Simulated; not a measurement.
**C2H8SSi: rigid torsion scan**

Wanted for C2H8SSi: a rigid torsion scan. SMILES: CSC[SiH3].

All numbers are computed with an electronic-structure code, driven from Python. Level of theory: PBE/def2-SVP.

## (1) The system

Bond lengths: C1–S2 1.745 Å, S2–C3 1.838 Å, C3–Si4 1.891 Å, C1–H5 1.092 Å, C1–H6 1.132 Å, C1–H7 1.110 Å, C3–H8 1.106 Å, C3–H9 1.069 Å, Si4–H10 1.507 Å, Si4–H11 1.529 Å, Si4–H12 1.430 Å. Angles (14 of 19 angles, heavy atoms first): C1–S2–C3 98.4°, S2–C3–Si4 106.7°, S2–C1–H5 113.2°, S2–C1–H6 113.2°, S2–C1–H7 113.2°, S2–C3–H8 106.4°, S2–C3–H9 106.6°, Si4–C3–H8 108.3°, Si4–C3–H9 113.4°, C3–Si4–H10 106.1°, C3–Si4–H11 109.4°, C3–Si4–H12 115.0°, H5–C1–H6 104.5°, H5–C1–H7 105.2°.

The script holds or builds the structure itself.

## (2) Script

Contents of torsion_c2h8ssi.py:

```python
import warnings

import dft as az
from ase import Atoms

BASIS = "def2-SVP"
FUNCTIONAL = "pbe"
FORCE_TOL = 0.02


def main() -> None:
    warnings.simplefilter("ignore", az.DeckWarning)

    atoms = Atoms(["C", "S", "C", "Si", "H", "H", "H", "H", "H", "H", "H", "H"], positions=[
        (-0.3092, 2.19, 0.4474),
        (0.5632, 0.736, 0.8581),
        (-0.2266, -0.4005, -0.3521),
        (0.6311, -2.0757, -0.166),
        (-0.023, 3.0498, 1.0572),
        (-1.4277, 2.0956, 0.5961),
        (-0.1518, 2.5129, -0.6029),
        (0.0072, 0.0003, -1.356),
        (-1.2674, -0.4278, -0.1114),
        (-0.0676, -3.0103, -1.1201),
        (0.3121, -2.659, 1.2112),
        (2.0367, -2.0664, -0.4276),
    ])

    first = (
        az.Crystal.molecule_from_ase(atoms).calculation()
        .basis(gaussian=BASIS)
        .functional(FUNCTIONAL)
        .relax(force_tolerance=FORCE_TOL, max_steps=80)
    )
    atoms.positions = first.run().report["positions_ang"]

    start = atoms.get_dihedral(3, 2, 1, 0)
    energies = {}
    for turn in range(0, 360, 40):
        turned = atoms.copy()
        turned.set_dihedral(3, 2, 1, 0, start + turn, indices=[0, 1, 4, 5, 6])
        calculation = az.Crystal.molecule_from_ase(turned).calculation().basis(gaussian=BASIS).functional(FUNCTIONAL)
        energies[round((start + turn) % 360)] = calculation.run().report["free_energy_ev"]
    floor = min(energies.values())
    print("dihedral Si3-C2-S1-C0 (deg)   E - E(min) (kcal/mol)")
    for angle, e in sorted(energies.items()):
        print(f"{angle:8d} {23.060548 * (e - floor):14.3f}  " + "#" * int(30 * (e - floor) / max(max(energies.values()) - floor, 1e-9)))


if __name__ == "__main__":
    main()
```

## (3) What the engine is handed

The engine receives this input (first run):

```yaml
crystal:
  periodic: [false, false, false]
  atoms:
    - { symbol: C, position_ang: [-0.3092, 2.19, 0.4474] }
    - { symbol: S, position_ang: [0.5632, 0.736, 0.8581] }
    - { symbol: C, position_ang: [-0.2266, -0.4005, -0.3521] }
    - { symbol: Si, position_ang: [0.6311, -2.0757, -0.166] }
    - { symbol: H, position_ang: [-0.023, 3.0498, 1.0572] }
    - { symbol: H, position_ang: [-1.4277, 2.0956, 0.5961] }
    - { symbol: H, position_ang: [-0.1518, 2.5129, -0.6029] }
    - { symbol: H, position_ang: [0.0072, 0.0003, -1.356] }
    - { symbol: H, position_ang: [-1.2674, -0.4278, -0.1114] }
    - { symbol: H, position_ang: [-0.0676, -3.0103, -1.1201] }
    - { symbol: H, position_ang: [0.3121, -2.659, 1.2112] }
    - { symbol: H, position_ang: [2.0367, -2.0664, -0.4276] }
basis:
  gaussian:
    orbitals: def2-SVP
hamiltonian:
  xc: pbe
relax:
  f_tol: 0.02
  max_steps: 80
```

## (4) The run

On the command line:

```bash
$ python torsion_c2h8ssi.py
```

Standard output:

```text
dihedral Si3-C2-S1-C0 (deg)   E - E(min) (kcal/mol)
      19          6.899  ##############################
      59          2.100  #########
      99          0.972  ####
     139          1.121  ####
     179          0.000
     219          1.109  ####
     259          1.016  ####
     299          1.890  ########
     339          6.779  #############################
```

Wall time 53 s (1 thread of Arm Neoverse V1, shared host); peak memory 0.21 GiB.

## (5) The relaxation of run 0, step by step

Step by step:

| step | E - E(step 1) (eV) | largest force component (eV/Å) |
| --- | --- | --- |
| 1 | 0.0000 | 2.1731 |
| 2 | -0.2191 | 0.9421 |
| 3 | -0.2296 | 0.8068 |
| 4 | -0.2691 | 0.0996 |
| 5 | -0.2698 | 0.0425 |
| 6 | -0.2699 | 0.0064 |

Step 1 is the start.

Before: Bond lengths: C1–S2 1.745 Å, S2–C3 1.838 Å, C3–Si4 1.891 Å, C1–H5 1.092 Å, C1–H6 1.132 Å, C1–H7 1.110 Å, C3–H8 1.106 Å, C3–H9 1.069 Å, Si4–H10 1.507 Å, Si4–H11 1.529 Å, Si4–H12 1.430 Å. Angles (14 of 19 angles, heavy atoms first): C1–S2–C3 98.4°, S2–C3–Si4 106.7°, S2–C1–H5 113.2°, S2–C1–H6 113.2°, S2–C1–H7 113.2°, S2–C3–H8 106.4°, S2–C3–H9 106.6°, Si4–C3–H8 108.3°, Si4–C3–H9 113.4°, C3–Si4–H10 106.1°, C3–Si4–H11 109.4°, C3–Si4–H12 115.0°, H5–C1–H6 104.5°, H5–C1–H7 105.2°.

After: Bond lengths: C1–S2 1.820 Å, S2–C3 1.821 Å, C3–Si4 1.905 Å, C1–H5 1.108 Å, C1–H6 1.109 Å, C1–H7 1.109 Å, C3–H8 1.113 Å, C3–H9 1.113 Å, Si4–H10 1.506 Å, Si4–H11 1.503 Å, Si4–H12 1.503 Å. Angles (14 of 19 angles, heavy atoms first): C1–S2–C3 100.4°, S2–C3–Si4 111.2°, S2–C1–H5 106.7°, S2–C1–H6 111.5°, S2–C1–H7 111.5°, S2–C3–H8 110.6°, S2–C3–H9 110.7°, Si4–C3–H8 108.3°, Si4–C3–H9 108.4°, C3–Si4–H10 108.5°, C3–Si4–H11 110.5°, C3–Si4–H12 110.4°, H5–C1–H6 108.7°, H5–C1–H7 108.7°.

Run 0 is this relaxation; the runs after it count from 1.

## (6) The runs side by side

One row for each of the 9 runs:

```csv
run,turn (°),energy from run 1 (eV),SCF cycles,CPU time (s)
1,0,0.0000,18,2.8
2,40,0.0481,18,2.8
3,80,0.0441,18,3.1
4,120,0.0820,18,3.2
5,160,0.2940,16,2.7
6,200,0.2992,16,2.7
7,240,0.0911,18,3.1
8,280,0.0421,18,3
9,320,0.0486,18,3
```

## (7) Summary of results

| quantity | value |
| --- | --- |
| runs compared | 9 |
| range of energy | 0.299 eV |
| lowest point, turn (°) | 0 |

**Reading.** The lowest point lies at a turn of 0°, the highest 0.299 eV (28.9 kJ/mol) above it at 200°. The grid can miss the true lowest and highest points, and the rest of the molecule is held rigid. Run 0: After 5 moves the largest shift is 0.100 Å, of atom 1 (C). The scan is rigid and the energies are electronic, in a modest basis. With rigid groups the curve can differ much from the relaxed path, the start wasn't checked as a minimum of this torsion, and equivalent turns needn't return to the same energy.
